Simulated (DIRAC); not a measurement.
# PBE50/cc-pVDZ (ECP-SF, core potential, basis special Br:cc-pVDZ-PP) run of BrCl

Aim: a point of an energy scan of BrCl. 

Program for the calculation: DIRAC 26.1 (patched).

**1. Starting point**

BrCl has 2 atoms, charge 0, and is taken as a singlet.

Bond lengths: Br1–Cl2 2.095 Å.

**2. A point of an energy scan at PBE50/cc-pVDZ (ECP-SF, core potential, basis special Br:cc-pVDZ-PP)**

mol.mol

```
INTGRL
BrCl
cc-pVDZ
C   2              A
       35.    1
Br        0.00000000      0.00000000      0.00000000
LARGE BASIS cc-pVDZ-PP
ECPLIB ECPDS10MDFSF
       17.    1
Cl        0.00000000      0.00000000      2.09511488
LARGE BASIS cc-pVDZ
FINISH
```

job.inp

```
**DIRAC
.WAVE FUNCTION
**HAMILTONIAN
.ECP
.DFT
GGAKEY PBEx=0.5 HF=0.5 PBEc=1.0
**GRID
.ULTRAFINE
**WAVE FUNCTION
.SCF
*END OF INPUT
```

Run with:

```bash
pam --inp=job.inp --mol=mol.mol --noarch --mw=122 --aw=276
```

What it wrote:

```text
SCF - CYCLE
                                   -----------

* Convergence on norm of error vector (gradient).
  Desired convergence:1.000D-07
  Allowed convergence:1.000D-06

* ERGVAL - convergence in total energy
* FCKVAL - convergence in maximum change in total Fock matrix
* EVCVAL - convergence in error vector (gradient)
--------------------------------------------------------------------------------------------------------------------------------
           Energy               ERGVAL    FCKVAL    EVCVAL      Conv.acc    CPU          Integrals
--------------------------------------------------------------------------------------------------------------------------------
It.    1    -197.9426760930      0.00D+00  0.00D+00  0.00D+00               0.04020600s   Atom. scrpot
It.    2    -814.5858836477      6.17D+02 -2.37D+01  2.72D+01               0.26300000s   LL
It.    3    -858.0135444344      4.34D+01  1.39D+01  5.39D+00   DIIS   2    0.16600000s   LL
It.    4    -848.2296600775     -9.78D+00 -6.06D+00  1.13D+01   DIIS   3    0.16800000s   LL
It.    5    -856.7668936019      8.54D+00  1.20D+00  4.27D+00   DIIS   4    0.16600000s   LL
It.    6    -874.9309848631      1.82D+01  2.84D+00  2.35D+00   DIIS   5    0.16500000s   LL
It.    7    -876.0343538052      1.10D+00  2.50D-01  1.49D+00   DIIS   6    0.16400000s   LL
It.    8    -876.8251395244      7.91D-01 -4.43D-01  2.08D-01   DIIS   7    0.16300000s   LL
It.    9    -876.8407437036      1.56D-02 -3.33D-02  9.68D-02   DIIS   8    0.16500000s   LL
It.   10    -876.8439748930      3.23D-03  3.75D-02  2.45D-02   DIIS   9    0.16400000s   LL
It.   11    -876.8441364854      1.62D-04 -6.62D-03  1.02D-02   DIIS   9    0.16700000s   LL
It.   12    -876.8441680729      3.16D-05  2.52D-03  2.31D-03   DIIS   9    0.16500000s   LL
It.   13    -876.8441697153      1.64D-06 -5.84D-04  3.98D-04   DIIS   9    0.16600000s   LL
It.   14    -876.8441697762      6.09D-08  1.33D-04  2.17D-05   DIIS   9    0.16500000s   LL
It.   15    -876.8441697764      1.97D-10 -3.50D-06  3.22D-06   DIIS   9    0.16400000s   LL
It.   16    -876.8441697764      3.64D-12 -2.03D-07  2.91D-07   DIIS   9    0.16200000s   LL
It.   17    -876.8441697764      1.14D-13  8.00D-08  1.14D-08   DIIS   9    0.16200000s   LL
--------------------------------------------------------------------------------------------------------------------------------
* Convergence after   17 iterations.
      No 2-ints    :    0.04000000s
      LL           :    0.17093750s

                                   TOTAL ENERGY
                                   ------------

   Charge of molecule : 0

   Electronic energy                        :    -984.18926890586272

   Other contributions to the total energy
   Nuclear repulsion energy                 :     107.34509912945680

   Sum of all contributions to the energy
   Total energy                             :    -876.84416977640592

                                   Eigenvalues
                                   -----------

* Block   1 in E1 :  Omega =  1/2
  * Closed shell, f = 1.0000
-102.7992891106107  ( 2)     -9.9311026604163  ( 2)     -9.1382275043545  ( 2)     -7.5772725678808  ( 2)     -7.5662144708499  ( 2)
  -7.0306431751210  ( 2)     -7.0111116834476  ( 2)     -2.8745904674698  ( 2)     -2.8686939870411  ( 2)     -1.0376545264760  ( 2)
  -0.8653600533400  ( 2)     -0.5174743196650  ( 2)     -0.4643352159495  ( 2)     -0.3536943024914  ( 2)
  * Virtual eigenvalues, f = 0.0000
  -0.0777539509988  ( 2)      0.3840287019352  ( 2)      0.4678596801593  ( 2)      0.4790987735530  ( 2)      0.5138148609976  ( 2)
   0.5521115741738  ( 2)      0.6239815633399  ( 2)      0.7698229680470  ( 2)      0.8187936413402  ( 2)      0.9304302297668  ( 2)
   1.3598680626420  ( 2)     77.3971648873084  ( 2)

* Block   2 in E1 :  Omega =  3/2
  * Closed shell, f = 1.0000
  -7.5662144708499  ( 2)     -7.0111116834476  ( 2)     -2.8686939870411  ( 2)     -2.8524125824230  ( 2)     -0.4643352159495  ( 2)
  -0.3536943024914  ( 2)
  * Virtual eigenvalues, f = 0.0000
   0.4678596801593  ( 2)      0.5138148609976  ( 2)      0.6190709510753  ( 2)      0.6239815633399  ( 2)      0.7864724441935  ( 2)
   0.9304302297668  ( 2)

* Block   3 in E1 :  Omega =  5/2
  * Closed shell, f = 1.0000
  -2.8524125824230  ( 2)
  * Virtual eigenvalues, f = 0.0000
   0.6190709510753  ( 2)      0.7864724441935  ( 2)

* Occupation in fermion symmetry E1
  * Inactive orbitals
      1/2  1/2  1/2  1/2  3/2  1/2  1/2  3/2  1/2  1/2  1/2  3/2  5/2  3/2  1/2  1/2  1/2  1/2
      3/2  1/2  3/2
  * Virtual orbitals
      1/2  1/2  1/2  3/2  1/2  1/2  3/2  1/2  3/2  5/2  1/2  3/2  1/2  3/2  5/2  1/2  3/2  1/2
      1/2  1/2

* Occupation of subblocks
                       E1 :   1/2  3/2  5/2
  closed shells (f=1.0000):   14    6    1
 virtual shells (f=0.0000):   12    6    2
tot.num. of pos.erg shells:   26   12    3

* HOMO - LUMO gap:

    E(LUMO) :    -0.07775395 au (symmetry E1 )
  - E(HOMO) :    -0.35369430 au (symmetry E1 )
  ------------------------------------------
    gap     :     0.27594035 au

 * Closing HDF5 checkpoint file
    - Checkpoint file contains all required data, can be used for restarts
    - Checkpoint file closed

*****************************************************
********** E N D   of   D I R A C  output  **********
*****************************************************

>>>> Total WALL time used in DIRAC: 2s
```

It took 2.9 s on 1 thread of Arm Neoverse V2, shared host; peak memory 0.072 GiB.

**3. Summary of results**

At PBE50/cc-pVDZ (ECP-SF, core potential, basis special Br:cc-pVDZ-PP):

| quantity | value |
| --- | --- |
| total energy | -876.84417 Eh |
| HOMO energy | -9.62 eV |
| LUMO energy | -2.12 eV |
| HOMO–LUMO gap | 7.51 eV |
